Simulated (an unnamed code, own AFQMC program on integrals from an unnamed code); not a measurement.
# WB (quartet): quantum Monte Carlo beside coupled cluster at distance W1–B2 = 5.383 Å, def2-SVP, part 3 of 3

unnamed code, Gaussian basis, and an in-house AFQMC program on its integrals; all values are calculated; def2-SVP, frozen cores. The steps go on from the part before.

### 10 Phaseless AFQMC, CISD trial on UHF

It reads the integrals that the CCSD(T) run on this determinant wrote.

The run is started by

```
afqmc ham --method phaseless --trial cisd --walkers 60 --populations 1 --least-time 40 --time-step 0.005 --steps-per-block 50 --equilibration-blocks 40 --max-blocks 300 --target-error 0.00072 --factor-cut 1e-05 --start spin_pure --seed 9013 --release-times 0.24,0.6,1.2,2,3,4.2 --release-step 0.04 --release-every 4 --taylor-order 6
```

The program printed:

```text
orbitals 41  electrons 6 3  factors 290 of 461
reference energy -90.81580334 Eh
CCSD correlation -0.13525188 Eh in 25 cycles, weight of the determinant in the CISD state 0.8281
energy of the start -90.954417 Eh
 block  time / (1/Eh)  mean weight  energy / Eh
     1     0.250  1.0001  -90.951704
     2     0.500  0.9997  -90.951278
     3     0.750  1.0003  -90.951174
     4     1.000  0.9995  -90.951787
     5     1.250  0.9993  -90.952063
     6     1.500  0.9990  -90.952825
     7     1.750  1.0012  -90.952091
     8     2.000  1.0012  -90.951517
     9     2.250  1.0012  -90.952982
    10     2.500  1.0008  -90.954578
    11     2.750  1.0007  -90.953678
    16     4.000  0.9991  -90.951650
    21     5.250  0.9999  -90.952035
    26     6.500  0.9997  -90.952407
    31     7.750  1.0001  -90.954089
    36     9.000  0.9984  -90.955896
    41    10.250  0.9990  -90.955985
    46    11.500  1.0001  -90.954326
    51    12.750  0.9986  -90.952782
    56    14.000  1.0013  -90.957242
    61    15.250  0.9990  -90.956926
    66    16.500  1.0019  -90.954784
    71    17.750  1.0001  -90.954144
    76    19.000  1.0003  -90.951883
    81    20.250  1.0018  -90.950490
    86    21.500  0.9995  -90.956232
    91    22.750  1.0000  -90.950815
    96    24.000  1.0004  -90.955672
   101    25.250  0.9945  -90.950680
   106    26.500  0.9999  -90.954050
   111    27.750  1.0005  -90.957081
   116    29.000  0.9992  -90.953236
   121    30.250  0.9996  -90.953859
   126    31.500  0.9994  -90.948494
   131    32.750  0.9981  -90.948612
   136    34.000  1.0017  -90.952318
   141    35.250  1.0008  -90.956605
   146    36.500  0.9987  -90.955352
   151    37.750  1.0008  -90.955103
   156    39.000  1.0001  -90.950739
   161    40.250  0.9998  -90.956691
   166    41.500  1.0018  -90.951427
   171    42.750  1.0011  -90.957752
   176    44.000  1.0012  -90.953621
   181    45.250  1.0027  -90.954263
   186    46.500  1.0000  -90.955333
   191    47.750  0.9986  -90.956856
   196    49.000  0.9983  -90.948323
blocks merged  error / Eh  count
     1  0.000212  160
     2  0.000262  80
     4  0.000314  40
     8  0.000377  20
    16  0.000390  10
released: time / (1/Eh)  energy / Eh  error  mean overlap
  0.24  -90.953146  0.000403  0.9883
  0.60  -90.953852  0.000366  0.9955
  1.20  -90.954226  0.000583  1.0267
  2.00  -90.953332  0.000656  1.0507
  3.00  -90.954246  0.000707  1.0524
  4.20  -90.954112  0.001459  1.0772
energy -90.953502 +/- 0.000377 Eh
```

Energy -2474.9709 ± 0.0103 eV. Caveats: constraint bias not in the error.

### 11 Phaseless AFQMC, single-determinant trial on UHF

It reads the integrals that the CCSD(T) run on this determinant wrote.

The run is started by

```
afqmc ham --method phaseless --trial hf --walkers 120 --populations 1 --least-time 40 --time-step 0.005 --steps-per-block 20 --equilibration-blocks 160 --max-blocks 600 --target-error 0.00216 --factor-cut 1e-05 --start spin_pure --seed 4178 --taylor-order 6
```

The program printed:

```text
orbitals 41  electrons 6 3  factors 290 of 461
reference energy -90.81580334 Eh
CCSD correlation -0.13525188 Eh in 25 cycles, weight of the determinant in the CISD state 0.8281
energy of the start -90.816728 Eh
 block  time / (1/Eh)  mean weight  energy / Eh
     1     0.100  1.0001  -90.834888
     2     0.200  1.0014  -90.849318
     3     0.300  1.0016  -90.863949
     4     0.400  1.0001  -90.879418
     5     0.500  1.0005  -90.887561
     6     0.600  1.0004  -90.891228
     7     0.700  1.0001  -90.901489
     8     0.800  1.0007  -90.903867
     9     0.900  1.0018  -90.904533
    10     1.000  1.0008  -90.905090
    15     1.500  0.9999  -90.921773
    29     2.900  1.0012  -90.943480
    43     4.300  1.0006  -90.962172
    57     5.700  0.9988  -90.948471
    71     7.100  0.9986  -90.955599
    85     8.500  1.0004  -90.941951
    99     9.900  0.9996  -90.946881
   113    11.300  1.0005  -90.958034
   127    12.700  0.9987  -90.953127
   141    14.100  1.0006  -90.938008
   155    15.500  0.9996  -90.936640
   169    16.900  1.0001  -90.949522
   183    18.300  0.9995  -90.971142
   197    19.700  1.0012  -90.926871
   211    21.100  1.0008  -90.951491
   225    22.500  0.9986  -90.962332
   239    23.900  1.0013  -90.958250
   253    25.300  1.0006  -90.955699
   267    26.700  0.9950  -90.943701
   281    28.100  0.9993  -90.919348
   295    29.500  1.0011  -90.939129
   309    30.900  1.0000  -90.952617
   323    32.300  1.0023  -90.944124
   337    33.700  1.0004  -90.934915
   351    35.100  1.0010  -90.938359
   365    36.500  1.0005  -90.932512
   379    37.900  1.0006  -90.929774
   393    39.300  0.9997  -90.930730
   407    40.700  0.9992  -90.932755
   421    42.100  1.0006  -90.964509
   435    43.500  0.9997  -90.948957
   449    44.900  1.0008  -90.926083
   463    46.300  1.0012  -90.937275
   477    47.700  1.0013  -90.938962
   491    49.100  1.0017  -90.943837
   505    50.500  1.0005  -90.962155
   519    51.900  1.0012  -90.937556
   533    53.300  1.0006  -90.946463
   547    54.700  1.0002  -90.934339
blocks merged  error / Eh  count
     1  0.000548  400
     2  0.000732  200
     4  0.000969  100
     8  0.001257  50
    16  0.001621  25
    32  0.001798  12
energy -90.944071 +/- 0.001621 Eh
```

Energy -2474.7142 ± 0.0441 eV. The run doesn't count as converged. Caveats: constraint bias not in the error; error not settled.

### 12 All levels side by side

On the UHF determinant, counted from CCSDT(Q) (a yardstick, not exact):

| level | energy (eV) | from CCSDT(Q) (meV) | statistical error (meV) |
| --- | --- | --- | --- |
| HF | -2471.2239 | +3764.4 |  |
| MP2 | -2473.9674 | +1020.9 |  |
| CCSD | -2474.9043 | +84.0 |  |
| CCSD(T) | -2475.0205 | -32.2 |  |
| CCSDT(Q) | -2474.9883 | 0.0 |  |
| Phaseless AFQMC, CISD trial, step 0.005, 60 walkers | -2474.9709 | +17.4 | 10.3 |

The functionals' totals stand on their own zeros and serve differences with other points: PBE -2490.574 eV; r2SCAN -2491.465 eV; PBE0 -2489.697 eV; B3LYP -2491.911 eV; wB97M-V -2488.444 eV; B2PLYP -2484.790 eV.

### 13 Results

This closing draws on all 3 parts.

```
                                        quantity             value
                    CCSD(T) on UHF from CCSDT(Q)         -32.2 meV
Phaseless AFQMC, CISD trial on UHF from CCSDT(Q)  +17.4 ± 10.3 meV
```

On UHF the phaseless walk with the CISD trial lies +17.4 meV from CCSDT(Q), within three error bars. Error bars are statistical and leave out the constraint, the time step and what remains of the start. W carries a core potential, and spin-orbit coupling is left out.
